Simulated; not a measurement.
Run this with the program through its Python package and show what comes out.

The script, `prototypes_gair.py`:
```python
# -*- coding: utf-8 -*-
'''Structural preference of GaIr among simple prototypes.'''

import warnings

import dft
import numpy as np
import pandas as pd

CUTOFF_EV = 460
KSPACING = 0.16
OCCUPATIONS = 'gaussian'
SIGMA = 0.05


def rocksalt(first, second, a):
    return (
        dft.Lattice.fcc(a)
        .space_group(225)
        .atom(first, [0, 0, 0])
        .atom(second, [0.5, 0.5, 0.5])
        .primitive()
    )


def zincblende(a_site, b_site, a):
    return (
        dft.Lattice.fcc(a)
        .space_group(216)
        .atom(a_site, [0, 0, 0])
        .atom(b_site, [0.25, 0.25, 0.25])
        .primitive()
    )


def cuau(a_site, b_site, a):
    return (
        dft.Lattice.from_parameters(a, a, 1.35 * a, alpha=90, beta=90, gamma=90)
        .space_group(123)
        .atom(a_site, [0, 0, 0])
        .atom(b_site, [0.5, 0.5, 0.5])
    )


def solve(name, crystal, relax=True):
    calc = (
        crystal.calculation()
        .functional(dft.Functional.PBE)
        .basis(CUTOFF_EV)  # a bare number is in eV
        .kpoints(spacing=KSPACING)  # the mesh must be finer for metals
        .occupations(OCCUPATIONS, width=SIGMA)
        .stress()
        .band_table()
    )
    if relax:
        calc = calc.relax(force_tolerance=0.03, max_steps=40, cell=True)
    return calc.run(threads=1)

def bulk_modulus(name, outcome, step=0.015):
    # B = -V dP/dV from the pressures of two uniformly scaled cells, atoms held at their fractions
    pressure = []
    for factor in (1 - step, 1.0, 1 + step):
        cell = dft.Crystal(lattice=dft.Lattice.of(outcome.lattice.cell_ang * factor ** (1 / 3)))
        for site in outcome.report['lattice']['sites']:
            cell = cell.atom(site['symbol'], site['position_frac'])
        pressure.append(np.trace(solve(name, cell, relax=False).report['stress_gpa']) / 3)
    slope, bend = (pressure[0] - pressure[2]) / (2 * step), abs(pressure[0] + pressure[2] - 2 * pressure[1])
    # a jump of mesh or basis between the cells shows as a kink: no modulus then
    return float(slope) if bend < 12 * step**2 * abs(slope) + 0.15 and abs(pressure[1]) < 1.5 else float('nan')


def pressure_gpa(outcome):
    return float(np.trace(outcome.report['stress_gpa']) / 3)


def volume_per_atom(outcome):
    return abs(np.linalg.det(outcome.lattice.cell_ang)) / len(outcome.lattice.sites)

# a is a first guess in angstrom
warnings.simplefilter('ignore', dft.DeckWarning)

phases = {}
phases['rocksalt'] = rocksalt('Ga', 'Ir', 4.89)
phases['zincblende'] = zincblende('Ga', 'Ir', 5.22)
phases['CuAu'] = cuau('Ga', 'Ir', 2.78)

done = {name: solve(name, crystal) for name, crystal in phases.items()}

energy = {name: o.report['energy_sigma0_ev'] / len(o.lattice.sites) for name, o in done.items()}
lowest = min(energy.values())
rows = [(name, len(o.lattice.sites), 1000 * (energy[name] - lowest), pressure_gpa(o), volume_per_atom(o), bulk_modulus(name, o)) for name, o in done.items()]
rows.sort(key=lambda row: row[2])
print(pd.DataFrame(rows, columns=['phase', 'atoms', 'dE (meV/atom)', 'P (GPa)', 'V (A^3/atom)', 'B (GPa)']).round(4).to_string(index=False))
```

Output of `python prototypes_gair.py`:
```text
     phase  atoms  dE (meV/atom)  P (GPa)  V (A^3/atom)  B (GPa)
      CuAu      2         0.0000   0.0036       14.2793 215.0339
  rocksalt      2       548.2491   0.0113       16.3209 160.2214
zincblende      2       926.1783  -0.0399       21.8703  97.0029
```

By space group at the end of each run: Pm-3m (+0 meV an atom, 14.3 Å³), Fm-3m (+548 meV an atom, 16.3 Å³) and F-43m (+926 meV an atom, 21.9 Å³).

Pressure is positive in compression. Spin-orbit coupling, which matters for elements this heavy, is left out. The cells are built on prototypes, so most aren't the phase found in nature. Rows bear the name of their start, and a relaxation keeps or raises the symmetry. Differences under about 40 meV an atom lie within the error of mesh and functional. It ran for 3.5 min on 1 thread of Arm Neoverse V2, with other jobs on the host, peak memory 0.57 GiB.
